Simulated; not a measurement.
# Nb2Sn: a trial structure relaxed, part 2 of 3

Aim: relax Nb2Sn from this start, CaCl2 type (Pnnm, No. 58), and see where it ends.

DFT PBE, scalar-relativistic, plane waves, PAW. The steps go on from the part before.

### Step 4. A loose first relaxation

The input, input.yaml:

```yaml
crystal:
  lattice:
    - [-1.4645927673, 2.5667444408, 3.9964109424]
    - [1.4645927673, -2.5667444408, 3.9964109424]
    - [1.4645927673, 2.5667444408, -3.9964109424]
  atoms:
    - { symbol: Nb, position: [0.6738355621, 0.1738355621, 0.5] }
    - { symbol: Nb, position: [0.3261644379, 0.8261644379, 0.5] }
    - { symbol: Sn, position: [0.0, 0.0, 0.0] }
basis:
  ecutwfc: 420
kpoints:
  mp_grid: { grid: [6, 6, 6] }
hamiltonian:
  xc: pbe
scf:
  occupations: { method: gaussian, width: 0.1 }
  lower_state_search: "off"
output:
  forces: true
  stress: true
  eigenvalues: true
relax:
  adjacent_minimum: "off"
  f_tol: 0.04
  max_steps: 70
  cell: { stress_tol: 0.4 }
```

The run is started by

```sh
> dft run input.yaml --threads 1 --pin off --max-ram 2560MiB --backend cpu --events-out ev --progress --plain --runs-dir out
```

Standard output:

```text
Warning: RAYON_NUM_THREADS=1 ignored (pool sized by the plan → 1); use --threads N
Engine: dft, aarch64-unknown-linux-gnu
Pseudopotentials: kind: paw
Pseudopotential: Nb, paw, valence charge 13, recommended cutoff 420 eV (normal), Nb.paw
Pseudopotential: Sn, paw, valence charge 14, recommended cutoff 420 eV (normal), Sn.paw
Functional definition: PBE
  parameter kappa = 0.804
  parameter beta = 0.06672455060314922
  exchange = pbe_x(kappa = kappa, mu = beta*pi^2/3)
  correlation = pbe_c(beta = beta)
Crystal: 3 atoms, lattice volume = 60.094 Å³
Basis set: ecut = 420 eV, 1169 PW (Γ), exchange–correlation on 72×72×72 points (8 copies of the dense FFT grid, shifted against one another)
Bands: 24, of which v1, the nominal top of the filled ones, is band 20 counted from 1 (19 counted from 0)
Symmetry: 8 space group operations
Space group: Immm (ITA 71), of the structure as read, at distance tolerance 3.9e-5 Å
k-points: 46 of 216
Non-local potential: Nb, projectors of the file, l = 0: 3, l = 1: 2, l = 2: 2, l = 3: 1
Non-local potential: Sn, projectors of the file, l = 0: 2, l = 1: 2, l = 2: 2, l = 3: 2
PAW form: soft (Blöchl's): semilocal exchange-correlation on the pseudo side does not see the compensation charge
PAW one-centre angular grid: Nb, 590 points (default); XC on 64 Gauss nodes
PAW one-centre angular grid: Sn, 590 points (default); XC on 64 Gauss nodes
Initial density: superposition of atomic densities (neutral atoms: chi_scale 0, normalization atom), corrected by the library's trained network
Initial wavefunctions: pseudopotential atomic-orbital guess
Functional: x = pbe(κ = 0.804, μ = 0.2195149727645171), c = pbe(β = 0.06672455060314922)
SCF iter   1: F=—  HF=-15128.289871 eV  |F-HF|=—  |Δ(HF+E_count)|=         —  Δρ=7.04e-3  dr2=2.68e-2  ethr=1.77e-3  ⟨swp⟩=6.0  Hψ=5001  notcnv=0
preconditioner: auto → Kerker (q_TF=auto, 2.549 Å⁻¹)  [metal: Δε(μ)=0.025 eV  Ē_g=12.134 eV  σ=0.100 eV  W_gap=0.14  n_scr=16 (ndim 8)  ℏωp=23.5 eV  f_vac=0.000  D(μ)=2.59/eV (n_scr^D=20)]
SCF iter   2: F=—  HF=-15128.285304 eV  |F-HF|=—  |Δ(HF+E_count)|=   4.57e-3  Δρ=3.75e-3  dr2=7.88e-3  ethr=6.69e-5  ⟨swp⟩=1.3  Hψ=1502  notcnv=0
SCF iter   3: F=—  HF=-15128.283893 eV  |F-HF|=—  |Δ(HF+E_count)|=   1.41e-3  Δρ=5.48e-4  dr2=1.46e-4  ethr=1.97e-5  ⟨swp⟩=2.0  Hψ=1343  notcnv=0
SCF iter   4: F=—  HF=-15128.283904 eV  |F-HF|=—  |Δ(HF+E_count)|=   1.03e-5  Δρ=1.20e-4  dr2=8.65e-6  ethr=3.66e-7  ⟨swp⟩=2.9  Hψ=2064  notcnv=0
SCF iter   5: F=—  HF=-15128.283902 eV  |F-HF|=—  |Δ(HF+E_count)|=   1.38e-6  Δρ=3.17e-5  dr2=6.87e-7  ethr=2.16e-8  ⟨swp⟩=2.0  Hψ=1612  notcnv=0
SCF iter   6: F=-15128.283902 eV  HF=-15128.283902 eV  |F-HF|=1.57e-8  |Δ(HF+E_count)|=   1.06e-7  Δρ=7.62e-6  dr2=4.59e-8  ethr=2.50e-10  ⟨swp⟩=6.6  Hψ=4456  notcnv=0
SCF 1 converged in 6 iterations: F = -15128.283902 eV  dr2 = 4.59e-8
relax step   1: F+E_penalty+E_count = -15128.28390222 eV  Δ(F+E_penalty+E_count) = +0.000e0 eV  max|allowed force component| = 7.804e-3 eV/Å  Δτ_max = 0.0000 Å  P = -0.097 GPa  Ω = 60.094 Å³  (6 SCF iters, dr2 threshold 1.00e-7 eV, accepted)
Crystal: 3 atoms, lattice volume = 59.683 Å³
Initial density: handed on by an earlier stage of this run
Initial wavefunctions: those handed on with the density
iter 1 solved again at ethr=1.39e-4 eV; its pass at ethr=3.10e-3 eV (dr2=5.56e-2 eV) is discarded
SCF iter   1: F=—  HF=-15128.295433 eV  |F-HF|=—  |Δ(HF+E_count)|=         —  Δρ=8.57e-3  dr2=5.66e-2  ethr=1.39e-4  ⟨swp⟩=1.0  Hψ=7151  notcnv=0
preconditioner: auto → Kerker (q_TF=auto, 2.552 Å⁻¹)  [metal: Δε(μ)=0.088 eV  Ē_g=12.173 eV  σ=0.100 eV  W_gap=0.43  n_scr=16 (ndim 8)  ℏωp=23.5 eV  f_vac=0.000  D(μ)=1.95/eV (n_scr^D=12)]
SCF iter   2: F=—  HF=-15128.284015 eV  |F-HF|=—  |Δ(HF+E_count)|=   1.14e-2  Δρ=4.89e-3  dr2=1.95e-2  ethr=1.39e-4  ⟨swp⟩=1.0  Hψ=1105  notcnv=0
SCF iter   3: F=—  HF=-15128.278221 eV  |F-HF|=—  |Δ(HF+E_count)|=   5.79e-3  Δρ=6.82e-4  dr2=2.51e-4  ethr=4.87e-5  ⟨swp⟩=2.0  Hψ=1387  notcnv=0
SCF iter   4: F=—  HF=-15128.278211 eV  |F-HF|=—  |Δ(HF+E_count)|=   9.67e-6  Δρ=1.26e-4  dr2=7.67e-6  ethr=6.28e-7  ⟨swp⟩=2.0  Hψ=1810  notcnv=0
SCF iter   5: F=—  HF=-15128.278210 eV  |F-HF|=—  |Δ(HF+E_count)|=   1.07e-6  Δρ=3.45e-5  dr2=7.80e-7  ethr=1.92e-8  ⟨swp⟩=2.0  Hψ=1658  notcnv=0
SCF iter   6: F=-15128.278210 eV  HF=-15128.278210 eV  |F-HF|=1.34e-9  |Δ(HF+E_count)|=   1.91e-7  Δρ=8.94e-6  dr2=3.85e-8  ethr=7.50e-10  ⟨swp⟩=7.0  Hψ=4709  notcnv=0
SCF 2 converged in 6 iterations: F = -15128.278210 eV  dr2 = 3.85e-8
relax step   2: F+E_penalty+E_count = -15128.27821007 eV  Δ(F+E_penalty+E_count) = +5.692e-3 eV  max|allowed force component| = 3.509e-1 eV/Å  Δτ_max = 0.0204 Å  P = +0.342 GPa  Ω = 59.683 Å³  energy of the carried Pulay correction = +1.101e-4 eV  (6 SCF iters, dr2 threshold 3.00e-7 eV, rejected (line search))
Crystal: 3 atoms, lattice volume = 59.879 Å³
Basis set: ecut = 420 eV, 1165 PW (Γ), exchange–correlation on 72×72×72 points (8 copies of the dense FFT grid, shifted against one another)
iter 1 solved again at ethr=4.66e-5 eV; its pass at ethr=3.10e-3 eV (dr2=1.86e-2 eV) is discarded
SCF iter   1: F=—  HF=-15128.318144 eV  |F-HF|=—  |Δ(HF+E_count)|=         —  Δρ=4.93e-3  dr2=1.90e-2  ethr=4.66e-5  ⟨swp⟩=1.0  Hψ=6605  notcnv=0
preconditioner: auto → Kerker (q_TF=auto, 2.551 Å⁻¹)  [metal: Δε(μ)=0.015 eV  Ē_g=12.167 eV  σ=0.100 eV  W_gap=0.08  n_scr=16 (ndim 8)  ℏωp=23.5 eV  f_vac=0.000  D(μ)=2.90/eV (n_scr^D=32)]
SCF iter   2: F=—  HF=-15128.314536 eV  |F-HF|=—  |Δ(HF+E_count)|=   3.61e-3  Δρ=2.82e-3  dr2=6.63e-3  ethr=4.66e-5  ⟨swp⟩=1.0  Hψ=1105  notcnv=0
SCF iter   3: F=—  HF=-15128.312688 eV  |F-HF|=—  |Δ(HF+E_count)|=   1.85e-3  Δρ=4.15e-4  dr2=1.07e-4  ethr=1.66e-5  ⟨swp⟩=2.0  Hψ=1369  notcnv=0
SCF iter   4: F=—  HF=-15128.312677 eV  |F-HF|=—  |Δ(HF+E_count)|=   1.09e-5  Δρ=8.11e-5  dr2=3.40e-6  ethr=2.68e-7  ⟨swp⟩=2.0  Hψ=1811  notcnv=0
SCF iter   5: F=—  HF=-15128.312679 eV  |F-HF|=—  |Δ(HF+E_count)|=   1.18e-6  Δρ=2.37e-5  dr2=3.83e-7  ethr=8.50e-9  ⟨swp⟩=2.0  Hψ=1628  notcnv=0
SCF iter   6: F=—  HF=-15128.312679 eV  |F-HF|=—  |Δ(HF+E_count)|=   5.62e-8  Δρ=6.05e-6  dr2=1.98e-8  ethr=9.57e-10  ⟨swp⟩=2.0  Hψ=1643  notcnv=0
SCF iter   7: F=-15128.312679 eV  HF=-15128.312679 eV  |F-HF|=1.64e-11  |Δ(HF+E_count)|=  9.30e-10  Δρ=1.29e-6  dr2=8.39e-10  ethr=4.80e-12  ⟨swp⟩=5.7  Hψ=4477  notcnv=0
SCF 3 converged in 7 iterations: F = -15128.312679 eV  dr2 = 8.39e-10
relax step   3: F+E_penalty+E_count = -15128.31267855 eV  Δ(F+E_penalty+E_count) = -2.878e-2 eV  max|allowed force component| = 6.163e-2 eV/Å  Δτ_max = 0.0021 Å  P = -0.082 GPa  Ω = 59.879 Å³  energy of the carried Pulay correction = +5.678e-5 eV  (7 SCF iters, accepted)
Crystal: 3 atoms, lattice volume = 59.721 Å³
iter 1 solved again at ethr=4.80e-6 eV; its pass at ethr=3.10e-3 eV (dr2=1.92e-3 eV) is discarded
SCF iter   1: F=—  HF=-15128.315090 eV  |F-HF|=—  |Δ(HF+E_count)|=         —  Δρ=1.45e-3  dr2=1.90e-3  ethr=4.80e-6  ⟨swp⟩=1.3  Hψ=6189  notcnv=0
preconditioner: auto → Kerker (q_TF=auto, 2.552 Å⁻¹)  [metal: Δε(μ)=0.043 eV  Ē_g=12.145 eV  σ=0.100 eV  W_gap=0.24  n_scr=16 (ndim 8)  ℏωp=23.5 eV  f_vac=0.000  D(μ)=2.44/eV (n_scr^D=20)]
SCF iter   2: F=—  HF=-15128.314739 eV  |F-HF|=—  |Δ(HF+E_count)|=   3.51e-4  Δρ=8.09e-4  dr2=6.48e-4  ethr=4.75e-6  ⟨swp⟩=1.0  Hψ=1105  notcnv=0
SCF iter   3: F=—  HF=-15128.314562 eV  |F-HF|=—  |Δ(HF+E_count)|=   1.76e-4  Δρ=1.29e-4  dr2=1.33e-5  ethr=1.62e-6  ⟨swp⟩=2.0  Hψ=1360  notcnv=0
SCF iter   4: F=—  HF=-15128.314557 eV  |F-HF|=—  |Δ(HF+E_count)|=   5.64e-6  Δρ=3.93e-5  dr2=9.57e-7  ethr=3.33e-8  ⟨swp⟩=2.0  Hψ=1658  notcnv=0
iter 5 did not close the SCF: its close was put off for the readings that it lacked (scf_convergence_deferred on its scf_iter line)
SCF iter   5: F=-15128.314556 eV  HF=-15128.314556 eV  |F-HF|=2.03e-8  |Δ(HF+E_count)|=   3.99e-7  Δρ=1.24e-5  dr2=8.88e-8  ethr=2.39e-9  ⟨swp⟩=2.0  Hψ=1585  notcnv=0
SCF iter   6: F=-15128.314556 eV  HF=-15128.314556 eV  |F-HF|=7.57e-10  |Δ(HF+E_count)|=   6.32e-9  Δρ=2.46e-6  dr2=3.58e-9  ethr=2.22e-10  ⟨swp⟩=2.6  Hψ=3840  notcnv=0
SCF 4 converged in 6 iterations: F = -15128.314556 eV  dr2 = 3.58e-9
relax step   4: F+E_penalty+E_count = -15128.31455622 eV  Δ(F+E_penalty+E_count) = -1.878e-3 eV  max|allowed force component| = 1.958e-3 eV/Å  Δτ_max = 0.0060 Å  P = +0.202 GPa  Ω = 59.721 Å³  energy of the carried Pulay correction = +9.931e-5 eV  (6 SCF iters, dr2 threshold 3.00e-7 eV, accepted)
Initial wavefunctions: pseudopotential atomic-orbital guess (no wavefunctions were taken with the density)
iter 1 solved again at ethr=9.64e-9 eV; its pass at ethr=3.10e-3 eV (dr2=3.86e-6 eV) is discarded
SCF iter   1: F=—  HF=-15128.314494 eV  |F-HF|=—  |Δ(HF+E_count)|=         —  Δρ=5.00e-5  dr2=1.74e-7  ethr=9.64e-9  ⟨swp⟩=3.9  Hψ=8245  notcnv=0
preconditioner: auto → Kerker (q_TF=auto, 2.552 Å⁻¹)  [metal: Δε(μ)=0.037 eV  Ē_g=12.148 eV  σ=0.100 eV  W_gap=0.21  n_scr=16 (ndim 8)  ℏωp=23.5 eV  f_vac=0.000  D(μ)=2.56/eV (n_scr^D=20)]
SCF iter   2: F=—  HF=-15128.314494 eV  |F-HF|=—  |Δ(HF+E_count)|=   4.00e-8  Δρ=2.63e-5  dr2=4.79e-8  ethr=4.34e-10  ⟨swp⟩=2.1  Hψ=1765  notcnv=0
iter 3 did not close the SCF: its close was put off for the readings that it lacked (scf_convergence_deferred on its scf_iter line)
SCF iter   3: F=-15128.314495 eV  HF=-15128.314495 eV  |F-HF|=1.98e-10  |Δ(HF+E_count)|=   2.58e-7  Δρ=1.33e-6  dr2=3.91e-10  ethr=1.20e-10  ⟨swp⟩=2.1  Hψ=1853  notcnv=0
iter 4 did not close the SCF: its close was put off for the readings that it lacked (scf_convergence_deferred on its scf_iter line)
SCF iter   4: F=-15128.314495 eV  HF=-15128.314495 eV  |F-HF|=9.09e-12  |Δ(HF+E_count)|=  2.58e-10  Δρ=2.41e-7  dr2=3.61e-11  ethr=1.00e-12  ⟨swp⟩=2.1  Hψ=1808  notcnv=0
iter 5 did not close the SCF: its close was put off for the readings that it lacked (scf_convergence_deferred on its scf_iter line)
SCF iter   5: F=-15128.314495 eV  HF=-15128.314495 eV  |F-HF|=9.09e-12  |Δ(HF+E_count)|=    0.00e0  Δρ=7.93e-8  dr2=4.52e-12  ethr=1.00e-12  ⟨swp⟩=1.0  Hψ=1104  notcnv=0
iter 6 did not close the SCF: its close was put off for the readings that it lacked (scf_convergence_deferred on its scf_iter line)
SCF iter   6: F=-15128.314495 eV  HF=-15128.314495 eV  |F-HF|=0.00e0  |Δ(HF+E_count)|=  5.46e-12  Δρ=1.76e-8  dr2=1.44e-13  ethr=1.00e-12  ⟨swp⟩=1.0  Hψ=1104  notcnv=0
SCF iter   7: F=-15128.314495 eV  HF=-15128.314495 eV  |F-HF|=3.64e-12  |Δ(HF+E_count)|=  3.64e-12  Δρ=5.35e-9  dr2=2.01e-14  ethr=1.00e-12  ⟨swp⟩=1.0  Hψ=2392  notcnv=0
SCF 5 converged in 7 iterations: F = -15128.314495 eV  dr2 = 2.01e-14
relax step   5: F+E_penalty+E_count = -15128.31449459 eV  Δ(F+E_penalty+E_count) = +6.163e-5 eV  max|allowed force component| = 1.979e-3 eV/Å  Δτ_max = 0.0000 Å  P = +0.202 GPa  Ω = 59.721 Å³  stress off target by 3.31e-1 GPa  SCF on the basis re-selected at this cell (its energy is not comparable with the rows above)  (7 SCF iters)
basis re-selected at this cell: Δ(F+E_penalty+E_count) = +6.163e-5 eV, ΔP = -0.000 GPa vs the last step (what re-selecting the basis moved, of the pressure what is left beyond the Pulay correction that the steps carried, after the strain that the cell walked since its last selection, with what the two solves' SCF thresholds leave and, on support functions, any second-order correction that the steps lacked; it is no measure of the basis error at this ecutwfc). This SCF's stress stands 3.31e-1 GPa from its target on what of the cell is left free (relax.cell.stress_tol is 4.00e-1 GPa) and its largest allowed force component is 1.98e-3 eV/Å (relax.f_tol is 4.00e-2 eV/Å): within both
SCF converged after 7 iterations
Free energy (F): -15128.314495 eV
Harris-Foulkes:  -15128.314495 eV  (|F-HF|=3.64e-12)
Internal energy: -15128.301685 eV  (E = F + TS)
E sigma→0 (E₀):  -15128.308090 eV
Entropy (-TS):   -0.012810 eV (-4.270 meV/atom)
Fermi energy:    15.888737 eV
--- Per-component energies (eV) ---
  E_band       = -200.662104
  E_kinetic    = 976.092296
  E_local      = -2151.120506  (includes V_loc(G=0)·N_el)
  E_nonlocal   = 208.955621
  E_hartree    = 930.671606
  E_xc         = -732.894405
  E_vxc        = -521.337509  (∫ρ·V_xc dr)
  E_paw        = -10285.906942  (= ΣΔE_a)
  E_vpaw       = -574.595226  (= ΣTr[D̂ρ^β])
  E_aug_tail   = 0.000013  (compensation charges beyond the density's cutoff)
  E_ewald      = -4074.099367
  E_smearing   = -0.012810  (= −TS)
  E_closure    = 0.000000  (closes the sum)
  Σ components = -15128.314495   (vs F -15128.314495, Δ=0.00e0)
--- Forces (eV/Å), atoms counted from 1 ---
  atom   1  Nb     0.00000000     0.00000000    -0.00197862
  atom   2  Nb     0.00000000     0.00000000     0.00197862
  atom   3  Sn     0.00000000     0.00000000     0.00000000
  max |Σ_I F_I| component: 6.31e-30 eV/Å
--- Stress (GPa, compression-positive) ---
        0.307660       0.000000       0.000000
        0.000000      -0.032513       0.000000
        0.000000       0.000000       0.330581
  P = ⅓ Tr σ = 0.2019 GPa (2.019 kbar)
--- Band table (eV; the first three rows and the last of 46) ---
  k-point 0: bands = ["-38.7390", "-38.6231", "-15.1099", "-14.9444", "-14.5850", "-14.5753", "-14.2501", "-14.2121", "-5.7208", "-5.2104", "-5.2097", "-5.2002", "-5.1808", "5.7942", "11.9417", "12.3750", "13.8248", "14.0303", "15.3564", "15.8755", "17.2627", "17.8302", "17.8554", "19.3178"]
  k-point 1: bands = ["-38.7052", "-38.6040", "-15.0811", "-14.8763", "-14.6126", "-14.5553", "-14.4656", "-14.4578", "-5.5662", "-5.2616", "-5.2407", "-5.2077", "-5.2073", "6.4538", "12.0316", "12.7932", "14.7482", "14.9463", "15.0700", "15.4010", "16.3831", "17.3658", "18.1054", "18.5120"]
  k-point 2: bands = ["-38.6368", "-38.5654", "-15.0371", "-14.9542", "-14.9508", "-14.6816", "-14.6249", "-14.4971", "-5.3824", "-5.3578", "-5.2554", "-5.2035", "-5.1973", "8.2287", "12.7464", "13.6260", "13.6264", "14.4083", "14.7375", "15.9709", "16.5694", "16.6497", "18.2023", "18.2658"]
  k-point 45: bands = ["-38.6813", "-38.6810", "-15.0784", "-15.0027", "-14.6127", "-14.5225", "-14.2941", "-14.1673", "-5.7214", "-5.2322", "-5.2221", "-5.2023", "-5.1803", "6.6777", "10.7422", "13.0339", "13.1415", "14.4501", "15.2208", "15.2619", "17.0225", "17.6529", "18.0369", "18.0783"]
--- Relaxed structure (4 steps of the walk, 3 accepted, 1 SCFs on fresh bases) ---
  F+E_penalty+E_count = -15128.31449459 eV   max|allowed force component| = 1.979e-3 eV/Å   (the final SCF, on the basis selected at the relaxed cell)
  cell:  # Å, volume = 59.7208 Å³
    - [-1.4253750086034882, 2.5734754031425746, 4.070205881075058]
    - [1.4253750086034882, -2.5734754031425746, 4.070205881075058]
    - [1.4253750086034882, 2.5734754031425746, -4.070205881075058]
  atoms:
    - { symbol: Nb, position: [0.6743270596674881, 0.1743270596674881, 0.5] }
    - { symbol: Nb, position: [0.325672940332512, 0.825672940332512, 0.49999999999999994] }
    - { symbol: Sn, position: [-3.6172528738478476e-20, -3.617252873847849e-20, 9.313488355740188e-36] }
```

It took 27 s on 1 thread of Arm Neoverse V1, shared host; peak memory 0.39 GiB.

The steps of the relaxation:

| step | E - E(step 1) (eV/cell) | largest force component (eV/Å) | pressure (GPa) | volume (Å³) |
| --- | --- | --- | --- | --- |
| 1 | 0.0000 | 0.0078 | -0.10 | 60.09 |
| 2 | 0.0057 | 0.3509 | 0.34 | 59.68 |
| 3 | -0.0288 | 0.0616 | -0.08 | 59.88 |
| 4 | -0.0307 | 0.0020 | 0.20 | 59.72 |
| 5 | -0.0306 | 0.0020 | 0.20 | 59.72 |

Step 1 is the start. Step 5 repeats the geometry before it on a plane-wave basis chosen anew for that cell, so its energy need not be comparable with the rows above. Step 2 was tried and not accepted.

Lengths and angles in the start's conventional setting:

|  | before | after | change |
| --- | --- | --- | --- |
| a (Å) | 2.929 | 2.851 | -2.7 % |
| b (Å) | 5.133 | 5.147 | +0.3 % |
| c (Å) | 7.993 | 8.140 | +1.8 % |
| volume (Å³/atom) | 20.03 | 19.91 | -0.6 % |
| shortest distance (Å) | 2.779 | 2.838 | +2.1 % |
| space group (0.01 Å) | Immm | Immm | same |

The run keeps the 8 symmetry operations of the start, so it could not have lowered the symmetry.

[end of part 2 of 3]
